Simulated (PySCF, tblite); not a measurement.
**C6H8AsN: geometry, infrared bands and NMR shifts**

What infrared bands and NMR shifts should C6H8AsN (`N#C[C@@H]1C=CC[AsH]C1`) show?

The runs use tblite 0.8.0 and PySCF 2.14.0, with density-fitted response routines of our own; the level of theory stands in each step. All values are computed, except where a source is named. Atoms are numbered from 0 throughout.

## Step 1: The molecule as given

16 atoms, charge 0, multiplicity 1; geometry from: force field or distance geometry start.

Bonds of the start (Å): N0–C1 1.17, C1–C2 1.46, C2–C3 1.52, C3–C4 1.34, C4–C5 1.51, C5–As6 1.98, As6–C7 2.00, C7–C2 1.53, C2–H8 1.11, C3–H9 1.08, C4–H10 1.08, C5–H11 1.11, C5–H12 1.10, As6–H13 1.56, C7–H14 1.11, C7–H15 1.12.

## Step 2: Geometry optimisation with GFN2-xTB

Job settings and geometry (Å):

```
{"job": {"kind": "relax", "xc": "GFN2-xTB", "basis": "xTB"}, "charge": 0, "multiplicity": 1}
N      3.639000    -0.163000    -0.478600
C      2.468300    -0.165100    -0.496100
C      1.012000    -0.185600    -0.494400
C      0.468300     1.138400     0.009700
C     -0.849600     1.362000     0.092800
C     -1.852100     0.347300    -0.387500
As    -1.504200    -1.419200     0.434500
C      0.490000    -1.339600     0.362300
H      0.678300    -0.328100    -1.548400
H      1.148000     1.899600     0.373600
H     -1.206000     2.302400     0.494600
H     -2.875600     0.676800    -0.115800
H     -1.791900     0.252300    -1.479200
H     -1.541900    -0.813300     1.876000
H      0.840300    -2.297800    -0.063800
H      0.869500    -1.258400     1.409000
```

Started as:

```sh
> OMP_NUM_THREADS=1 python probes_run.py task.json out
```

This one command runs all jobs of the session in turn.

**Question.** This job is followed by: GFN2-xTB harmonic vibrations, gas phase; GIAO PBE0/pcSseg-1 NMR shielding, non-relativistic, gas phase. What will the session give for the following? strongest single infrared mode (GFN2-xTB); zero-point energy (GFN2-xTB); 13C shifts against TMS (PBE0/pcSseg-1); 1H shifts against TMS (PBE0/pcSseg-1); 15N shifts against NH3 (PBE0/pcSseg-1); 75As shifts against AsH3 (PBE0/pcSseg-1).

**Answer**, as computed:

| quantity | value |
| --- | --- |
| strongest single infrared mode (GFN2-xTB) | 1891 cm⁻¹, 727 km/mol |
| zero-point energy (GFN2-xTB) | 75.0 kcal/mol |
| 13C shifts against TMS (PBE0/pcSseg-1) | 142.7, 135.9, 127.5, 26.4, 25.4, 20.8 ppm |
| 1H shifts against TMS (PBE0/pcSseg-1) | 6.76, 6.26, 3.06, 2.37, 2.37, 2.25, 1.77, 1.57 ppm |
| 15N shifts against NH3 (PBE0/pcSseg-1) | 298.6 ppm |
| 75As shifts against AsH3 (PBE0/pcSseg-1) | 484 ppm |

In words: The optimisation took 49 steps and gained 0.144 eV; among the close pairs (by a distance rule), As6–H13 changed most, from 1.564 to 1.509 Å. No mode is imaginary among the 42: a minimum at this level. The strongest single mode, at 1891 cm⁻¹, moves mainly H13. GFN2-xTB is a fitted tight-binding method: band positions and strengths are rough. Its intensities can rank the bands wrongly. At PBE0/pcSseg-1: The largest span, 481 ppm, is at N0, where the paramagnetic term is -371 ppm. Spin-orbit coupling is left out, which matters for shieldings and couplings at and beside the heavy atoms.

Wall-clock with 16 atoms in the input: PBE0/pcSseg-1 NMR shielding in PySCF, 39 s, on one thread of Arm Neoverse V1. The hosts were shared with other jobs.
